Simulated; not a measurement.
**CdHg2Te3: properties of a relaxed candidate**

The task, for CdHg2Te3: compute bands, density of states and charges and see how the gap depends on the functional.

Program: an electronic-structure code. Level of theory: DFT PBE, scalar-relativistic, plane waves, PAW, unless a step names another level. These are calculated values, not measurements.

1 further run of the same task is left out (it didn't finish).

## (1) The structure to begin with

Symmetry: I4/mmm, No. 139, tetragonal system. The conventional cell has a = 4.329 Å, b = 4.329 Å, c = 18.528 Å, α = 90.00°, β = 90.00°, γ = 90.00°. Cd (site symmetry 4/mmm) has 6 Te at 3.04 to 3.06 Å as nearest neighbours. Hg (site symmetry 4mm) has 6 Te at 3.06 to 3.15 Å as nearest neighbours. Te (site symmetry 4mm) has 1 Cd at 3.04 Å and 5 Hg at 3.06 to 3.15 Å as nearest neighbours. Te (site symmetry 4/mmm) is surrounded by 4 Cd at 3.06 Å and 2 Hg at 3.08 Å.

Structure file:

```cif
data_structure
_symmetry_space_group_name_H-M 'I4/mmm'
_symmetry_Int_Tables_number 139
_cell_length_a 4.3290
_cell_length_b 4.3290
_cell_length_c 18.5276
_cell_angle_alpha 90.000
_cell_angle_beta 90.000
_cell_angle_gamma 90.000
_cell_volume 347.21
loop_
_atom_site_label
_atom_site_type_symbol
_atom_site_symmetry_multiplicity
_atom_site_Wyckoff_symbol
_atom_site_fract_x
_atom_site_fract_y
_atom_site_fract_z
_atom_site_occupancy
Cd1 Cd 2 b 0.50000 0.50000 0.00000 1
Hg1 Hg 4 e 0.50000 0.50000 0.33398 1
Te1 Te 4 e 0.50000 0.50000 0.16420 1
Te2 Te 2 a 0.00000 0.00000 0.00000 1
```

The cell was relaxed beforehand at this level, from a generated guess; it needn't be the stable form of this composition. At a tolerance of 0.05 Å it has space group I4/mmm (No. 139); it has 28.93 Å³/atom, an uncorrected energy of -0.11 eV/atom over the elements.

## (2) Static run: bands, density of states and charges

The input, input.yaml:

```yaml
crystal:
  lattice:
    - [-2.164500424, 2.164500424, 9.2638158446]
    - [2.164500424, -2.164500424, 9.2638158446]
    - [2.164500424, 2.164500424, -9.2638158446]
  atoms:
    - { symbol: Cd, position: [0.5, 0.5, 0.0] }
    - { symbol: Hg, position: [0.8339833425, 0.8339833425, 0.0] }
    - { symbol: Hg, position: [0.1660166575, 0.1660166575, 0.0] }
    - { symbol: Te, position: [0.6642043426, 0.6642043426, 0.0] }
    - { symbol: Te, position: [0.0, 0.0, 0.0] }
    - { symbol: Te, position: [0.3357956574, 0.3357956574, 0.0] }
basis:
  ecutwfc: 420
kpoints:
  mp_grid: { grid: [12, 12, 12] }
  band_path:
    path:
      - [[0.0, 0.0, 0.0], [0.0, 0.0, 0.5], [0.25, 0.25, 0.25], [0.0, 0.5, 0.0], [0.0, 0.0, 0.0], [0.5, 0.5, -0.5], [0.2636482, 0.7363518, -0.2636482]]
      - [[-0.2636482, 0.2636482, 0.2636482], [0.0, 0.0, 0.0]]
      - [[0.0, 0.0, 0.5], [-0.02729641, 0.02729641, 0.5]]
      - [[0.5, 0.5, -0.02729641], [0.5, 0.5, -0.5]]
    npoints: 14
hamiltonian:
  xc: pbe
scf:
  occupations: { method: gaussian, width: 0.1 }
  n_extra_bands: 15
output:
  forces: true
  stress: true
  eigenvalues: true
  populations: true
  dos: { projected: true, de: 0.02, nscf_kmesh: { grid: [15, 15, 15] } }
  bader: true
  write_density: true
  write_potential: true
  elf: true
  volumetric_format: npy
```

Command:

```sh
$ dft run input.yaml --threads 1 --pin off --max-ram 2560MiB --backend cpu --events-out ev --progress --plain --runs-dir out
```

Output:

```text
Warning: RAYON_NUM_THREADS=1 ignored (pool sized by the plan → 1); use --threads N
basis.fft_grid_basis auto: the FFT boxes are laid along the combinations [[1, -1, 0], [0, 1, 0], [1, 0, 1]] of the cell's own vectors, 6.122, 9.756 and 4.329 Å long. The dense box has 45×72×30 points. Along the cell's own vectors, as sized, it would have 72×72×72, 3.84 times as many. Of the 16 symmetry operations that the crystal satisfies within crystal.symmetry.tolerance (time reversal apart; of a slab, those that keep its plane) the dense box along the cell's own vectors carries 16, and the one as laid loses 14 of those. basis.fft_grid_basis: typed keeps the cell's own vectors: state it where this run's energies or levels are differenced outside the engine with another run's, or held beside a run that keeps those vectors. Those combinations have planes normal to reciprocal vector 3, as the cell's own vectors have. Each planar average written beside output.write_density, output.write_potential has a row for each plane of the box: 30. The volumetric files lie along those combinations, not along the cell's own vectors: a cube or XSF file states them, and fields.json those of NumPy files.
scf.n_extra_bands = 15 over 54 filled bands (N_el = 108.0): the run solves 69 bands
Engine: dft, x86_64-unknown-linux-gnu
Pseudopotentials: kind: paw
Pseudopotential: Cd, paw, valence charge 20, recommended cutoff 420 eV (normal), Cd.paw
Pseudopotential: Hg, paw, valence charge 20, recommended cutoff 420 eV (normal), Hg.paw
Pseudopotential: Te, paw, valence charge 16, recommended cutoff 420 eV (normal), Te.paw
Functional definition: PBE
  parameter kappa = 0.804
  parameter beta = 0.06672455060314922
  exchange = pbe_x(kappa = kappa, mu = beta*pi^2/3)
  correlation = pbe_c(beta = beta)
Crystal: 6 atoms, lattice volume = 173.606 Å³
Basis set: ecut = 420 eV, 3375 PW (Γ), FFT grids on a1−a2, a2, a1+a3, exchange–correlation on 90×144×60 points (8 copies of the dense FFT grid, shifted against one another)
Bands: 69, of which v1, the nominal top of the filled ones, is band 54 counted from 1 (53 counted from 0)
Symmetry: 16 space group operations
Space group: I4/mmm (ITA 139), of the structure as read, at distance tolerance 5.6e-5 Å
k-points: 163 of 1728
Non-local potential: Cd, projectors of the file, l = 0: 3, l = 1: 2, l = 2: 2, l = 3: 1
Non-local potential: Hg, projectors of the file, l = 0: 3, l = 1: 2, l = 2: 2, l = 3: 1
Non-local potential: Te, projectors of the file, l = 0: 2, l = 1: 2, l = 2: 2, l = 3: 2
PAW form: soft (Blöchl's): semilocal exchange-correlation on the pseudo side does not see the compensation charge
PAW one-centre angular grid: Cd, 590 points (default); XC on 64 Gauss nodes
PAW one-centre angular grid: Hg, 590 points (default); XC on 64 Gauss nodes
PAW one-centre angular grid: Te, 590 points (default); XC on 64 Gauss nodes
Initial density: superposition of atomic densities (neutral atoms: chi_scale 0, normalization atom), corrected by the library's trained network
Initial wavefunctions: pseudopotential atomic-orbital guess
Functional: x = pbe(κ = 0.804, μ = 0.2195149727645171), c = pbe(β = 0.06672455060314922)
SCF iter   1: F=—  HF=-56821.871670 eV  |F-HF|=—  |Δ(HF+E_count)|=         —  Δρ=9.38e-4  dr2=2.37e-3  ethr=1.77e-3  ⟨swp⟩=6.8  Hψ=44046  notcnv=0  defer=464
preconditioner: auto → LDOS  [metal: Δε(μ)=0.002 eV  Ē_g=11.450 eV  σ=0.100 eV  W_gap=0.01  n_scr=50 (ndim 8)  ℏωp=20.7 eV  f_vac=0.031  D(μ)=3.42/eV (n_scr^D=20)  β→1.0]
SCF iter   2: F=—  HF=-56821.872084 eV  |F-HF|=—  |Δ(HF+E_count)|=   4.14e-4  Δρ=5.12e-4  dr2=4.81e-4  ethr=2.20e-6  ⟨swp⟩=3.2  Hψ=24019  notcnv=0  defer=568
SCF iter   3: F=—  HF=-56821.872026 eV  |F-HF|=—  |Δ(HF+E_count)|=   5.84e-5  Δρ=2.84e-4  dr2=1.33e-4  ethr=4.45e-7  ⟨swp⟩=2.1  Hψ=18419  notcnv=0  defer=568
SCF iter   4: F=—  HF=-56821.871982 eV  |F-HF|=—  |Δ(HF+E_count)|=   4.42e-5  Δρ=5.43e-5  dr2=4.17e-6  ethr=1.24e-7  ⟨swp⟩=2.0  Hψ=18442  notcnv=0  defer=568
SCF iter   5: F=—  HF=-56821.871997 eV  |F-HF|=—  |Δ(HF+E_count)|=   1.58e-5  Δρ=1.36e-5  dr2=3.03e-7  ethr=3.86e-9  ⟨swp⟩=2.0  Hψ=18480  notcnv=0  defer=568
SCF iter   6: F=-56821.871997 eV  HF=-56821.871997 eV  |F-HF|=2.59e-8  |Δ(HF+E_count)|=   1.24e-7  Δρ=4.20e-6  dr2=3.87e-8  ethr=9.26e-11  ⟨swp⟩=16.5  Hψ=89628  notcnv=0
SCF 1 converged in 6 iterations: F = -56821.871997 eV  dr2 = 3.87e-8
NSCF: frozen V_eff on 130 k-points
NSCF: frozen V_eff on 288 k-points
SCF converged after 6 iterations
Free energy (F): -56821.871997 eV
Harris-Foulkes:  -56821.871997 eV  (|F-HF|=2.59e-8)
Internal energy: -56821.854928 eV  (E = F + TS)
E sigma→0 (E₀):  -56821.863463 eV
Entropy (-TS):   -0.017070 eV (-2.845 meV/atom)
Fermi energy:    10.431554 eV
--- Per-component energies (eV) ---
  E_band       = -2088.476034
  E_kinetic    = 2250.931210
  E_local      = -12716.791378  (includes V_loc(G=0)·N_el)
  E_nonlocal   = -752.005531
  E_hartree    = 6374.585232
  E_xc         = -988.994042
  E_vxc        = -1056.734979  (∫ρ·V_xc dr)
  E_paw        = -37959.295480  (= ΣΔE_a)
  E_vpaw       = -2563.061856  (= ΣTr[D̂ρ^β])
  E_aug_tail   = 0.001409  (compensation charges beyond the density's cutoff)
  E_ewald      = -13030.286348
  E_smearing   = -0.017070  (= −TS)
  E_closure    = 0.000000  (closes the sum)
  Σ components = -56821.871997   (vs F -56821.871997, Δ=0.00e0)
--- Forces (eV/Å), atoms counted from 1 ---
  atom   1  Cd     0.00000000    -0.00000000     0.00000000
  atom   2  Hg     0.00000000     0.00000000     0.00555902
  atom   3  Hg    -0.00000000    -0.00000000    -0.00555902
  atom   4  Te     0.00000000    -0.00000000     0.00276129
  atom   5  Te     0.00000000    -0.00000000     0.00000000
  atom   6  Te    -0.00000000    -0.00000000    -0.00276129
  max |Σ_I F_I| component: 8.67e-19 eV/Å
--- Stress (GPa, compression-positive) ---
        0.004498      -0.000000       0.000000
       -0.000000       0.004498      -0.000000
        0.000000      -0.000000      -0.001349
  P = ⅓ Tr σ = 0.0025 GPa (0.025 kbar)
--- Band table (eV; the first three rows and the last of 163) ---
  k-point 0: bands = ["-104.1512", "-104.1512", "-91.8929", "-52.9557", "-52.9557", "-52.9546", "-52.6058", "-52.6058", "-52.6057", "-52.6057", "-52.5945", "-52.5943", "-26.1176", "-26.1175", "-26.1173", "-26.1173", "-26.0835", "-26.0835", "-26.0829", "-26.0829", "-26.0747", "-26.0746", "-25.9088", "-25.8898", "-25.8898", "-25.8472", "-25.8435", "-1.3283", "-0.6453", "-0.4956", "2.1525", "2.1701", "2.2342", "2.2342", "2.2715", "3.7862", "3.8085", "3.8451", "3.8513", "3.8918", "3.8948", "3.9602", "3.9602", "4.0467", "4.0467", "6.9314", "6.9743", "8.6894", "8.6894", "8.6963", "8.6963", "9.4874", "9.5120", "9.8192", "9.8192", "9.9555", "10.5585", "15.2250", "15.7427", "17.5909", "17.8752", "17.9527", "17.9527", "17.9548", "18.0326", "18.1637", "18.1637", "18.4445", "18.4445"]
  k-point 1: bands = ["-104.1512", "-104.1512", "-91.8929", "-52.9557", "-52.9557", "-52.9546", "-52.6058", "-52.6058", "-52.6057", "-52.6057", "-52.5944", "-52.5943", "-26.1176", "-26.1174", "-26.1173", "-26.1172", "-26.0836", "-26.0835", "-26.0829", "-26.0829", "-26.0746", "-26.0746", "-25.9087", "-25.8898", "-25.8898", "-25.8472", "-25.8434", "-1.2525", "-0.5893", "-0.4477", "2.1473", "2.1594", "2.2276", "2.2316", "2.2662", "3.7928", "3.7946", "3.7959", "3.8333", "3.8530", "3.8737", "3.9552", "3.9852", "4.0445", "4.0450", "6.5434", "6.6419", "8.5400", "8.5517", "8.6019", "8.8789", "8.8955", "9.7130", "9.7548", "10.2717", "10.6362", "11.4487", "15.4835", "15.9168", "16.6864", "16.9456", "16.9538", "17.2606", "17.4497", "17.5696", "18.0782", "18.1921", "18.6301", "18.6556"]
  k-point 2: bands = ["-104.1512", "-104.1512", "-91.8929", "-52.9557", "-52.9557", "-52.9546", "-52.6058", "-52.6058", "-52.6058", "-52.6057", "-52.5944", "-52.5943", "-26.1175", "-26.1173", "-26.1170", "-26.1168", "-26.0836", "-26.0834", "-26.0831", "-26.0829", "-26.0744", "-26.0744", "-25.9086", "-25.8898", "-25.8898", "-25.8472", "-25.8430", "-1.0467", "-0.4519", "-0.3339", "2.0892", "2.1802", "2.2118", "2.2246", "2.2760", "3.6542", "3.6760", "3.7959", "3.8267", "3.8338", "3.8788", "3.9432", "4.0327", "4.0408", "4.0435", "6.0095", "6.2328", "7.8517", "8.1468", "8.1908", "9.1423", "9.1465", "9.4253", "9.5295", "11.6697", "11.9253", "12.6060", "15.1645", "15.3042", "15.3257", "16.1675", "16.4066", "16.4828", "17.2414", "17.3381", "17.4339", "17.5134", "19.1092", "19.2025"]
  k-point 162: bands = ["-104.1512", "-104.1512", "-91.8929", "-52.9557", "-52.9557", "-52.9546", "-52.6058", "-52.6058", "-52.6057", "-52.6057", "-52.5945", "-52.5943", "-26.1176", "-26.1175", "-26.1173", "-26.1173", "-26.0835", "-26.0835", "-26.0829", "-26.0829", "-26.0748", "-26.0745", "-25.9088", "-25.8898", "-25.8898", "-25.8472", "-25.8435", "-1.0960", "-1.0250", "-0.3968", "2.1525", "2.1701", "2.2340", "2.2340", "2.2785", "3.7023", "3.7867", "3.8446", "3.8509", "3.8922", "3.9463", "3.9463", "4.0639", "4.0639", "4.4143", "6.3760", "7.6684", "7.8608", "8.3279", "8.3279", "8.4039", "9.3536", "9.3536", "9.5237", "9.5237", "12.2176", "12.5657", "15.0487", "15.0889", "15.2638", "16.4654", "16.6188", "17.4857", "17.4857", "17.5753", "17.5753", "19.4877", "19.4877", "19.9447"]
--- Löwdin populations: 6 sites ---
  site symbol       q [e]
     0     Cd     18.9249
     1     Hg     19.1639
     2     Hg     19.1639
     3     Te     16.6631
     4     Te     16.7903
     5     Te     16.6631
  spilling = 0.005841 (of n_electrons = 108.000000)
--- Bader charges: 6 sites ---
  site symbol  charge [e]  shift [e]
     0     Cd      0.5343     0.0000
     1     Hg      0.1083     0.0000
     2     Hg      0.1083     0.0000
     3     Te     -0.1767     0.0000
     4     Te     -0.3975     0.0000
     5     Te     -0.1767     0.0000
  estimated error of the sums over rays = 3.2e-4 e
```

Wall time 3.1 min (1 thread of Intel Xeon 6975P-C (Granite Rapids), shared host); peak memory 2.2 GiB.

Site by site:

| atom | Löwdin electrons | Bader charge (e) | Bader volume (Å³) |
| --- | --- | --- | --- |
| Cd1 | 18.92 | +0.53 | 21.6 |
| Hg2 | 19.16 | +0.11 | 25.9 |
| Hg3 | 19.16 | +0.11 | 25.9 |
| Te4 | 16.66 | -0.18 | 32.9 |
| Te5 | 16.79 | -0.40 | 34.5 |
| Te6 | 16.66 | -0.18 | 32.9 |

The Löwdin counts miss 0.63 of the 108 electrons, which the atomic orbitals do not span, so they are no charges.

From bands.tsv, the levels nearest the Fermi level at the path's corners, in eV from the Fermi level:

```
point  band 52  band 53  band 54  band 55  band 56  band 57  band 58  band 59
    Γ    -0.94    -0.92    -0.61    -0.61    -0.48     0.13     4.79     5.31
    X    -2.61    -2.17    -2.15    -2.09     0.61     1.06     4.69     5.55
    P    -2.84    -2.31    -2.31    -1.04    -0.50     1.90     4.68     4.95
    N     0.13     0.17     0.27     2.33     2.61     2.71     3.68     3.90
    Γ    -0.94    -0.92    -0.61    -0.61    -0.48     0.13     4.79     5.31
    M    -1.08    -1.08    -0.91    -0.91     1.79     2.13     4.62     4.66
    S    -0.21     0.17     0.30     2.10     2.87     3.03     3.12     3.49
   S0    -0.21     0.17     0.30     2.10     2.87     3.03     3.12     3.49
    Γ    -0.94    -0.92    -0.61    -0.61    -0.48     0.13     4.79     5.31
    X    -2.61    -2.17    -2.15    -2.09     0.61     1.06     4.69     5.55
    R    -2.60    -2.50    -2.10    -1.76     0.63     1.08     4.72     5.55
    G    -2.60    -2.50    -2.10    -1.76     0.63     1.08     4.72     5.55
    M    -1.08    -1.08    -0.91    -0.91     1.79     2.13     4.62     4.66
```

Counts of states by energy window (eV from the Fermi level), total and by projection:

| from | to | total | Hg 6s | Hg 5d | Te 5p |
| --- | --- | --- | --- | --- | --- |
| -8 | -7 | 0.30 | 0.00 | 0.01 | 0.01 |
| -7 | -6 | 19.87 | 0.12 | 18.66 | 0.83 |
| -6 | -5 | 0.79 | 0.26 | 0.20 | 0.27 |
| -5 | -4 | 3.58 | 1.11 | 0.31 | 1.62 |
| -4 | -3 | 2.17 | 0.26 | 0.08 | 1.37 |
| -3 | -2 | 3.04 | 0.13 | 0.08 | 2.53 |
| -2 | -1 | 4.36 | 0.12 | 0.12 | 3.78 |
| -1 | 0 | 4.24 | 0.18 | 0.14 | 3.61 |
| 0 | 1 | 1.60 | 0.32 | 0.05 | 0.99 |
| 1 | 2 | 2.30 | 0.61 | 0.03 | 1.05 |
| 2 | 3 | 1.92 | 0.32 | 0.01 | 0.67 |
| 3 | 4 | 1.33 | 0.04 | 0.00 | 0.12 |
| 4 | 5 | 3.86 | 0.05 | 0.00 | 0.15 |
| 5 | 6 | 5.11 | 0.07 | 0.01 | 0.23 |

Below -8 eV lie 70 or so more states.

Axes a, b and c in the maps are those of this run's conventional cell (a, b, c = 4.329, 4.329, 18.528 Å).

Density in a lattice plane of the grid's cell (edges 4.33 and 18.53 Å, at 0.000 of the third edge), which holds Cd and Hg and Te.

Ten even steps from ' ' (0.02 e/Å³) to '@' (25.50 e/Å³):
```
            
            
++..      ..
::          
            
..          
++          
            
            
@@..      ..
            
            
++          
..          
            
::          
++..      ..
            
            
**          
```
Columns run along the first of these edges and rows up along the second, over one cell in 6 and 20 even steps from the bottom left corner. Atoms in the plane (fractional): Cd at (0.00, 0.50), Hg at (0.00, 0.83), Hg at (0.00, 0.17), Te at (0.00, 0.66), Te at (0.00, 0.00), Te at (0.00, 0.34).

ELF in the same plane.

Values, 12 rows by 6 columns:
```
0.33 0.26 0.07 0.01 0.07 0.25
0.77 0.47 0.20 0.07 0.20 0.47
0.33 0.24 0.06 0.01 0.06 0.24
0.04 0.37 0.50 0.07 0.50 0.37
0.48 0.37 0.08 0.01 0.08 0.37
0.91 0.43 0.14 0.08 0.14 0.43
0.48 0.37 0.08 0.01 0.08 0.37
0.04 0.37 0.50 0.07 0.50 0.37
0.33 0.24 0.06 0.01 0.06 0.24
0.77 0.47 0.20 0.07 0.20 0.47
0.33 0.25 0.07 0.01 0.07 0.26
0.35 0.37 0.59 0.08 0.59 0.37
```
Columns run along the first of these edges and rows up along the second, over one cell in 6 and 12 even steps from the bottom left corner. Atoms in the plane (fractional): Cd at (0.00, 0.50), Hg at (0.00, 0.83), Hg at (0.00, 0.17), Te at (0.00, 0.66), Te at (0.00, 0.00), Te at (0.00, 0.34).

Both are smooth fields of the valence electrons: close to the nuclei they are not physical.

Maxima of ELF outside the ion cores: 0.68 on the Te–Cd line, 1.3 Å from Te; 0.66 beside Te, off the lines to its neighbours, 1.3 Å from Te; 0.61 on the Te–Hg line, 1.3 Å from Te.

(Part 1 of 2 ends here.)
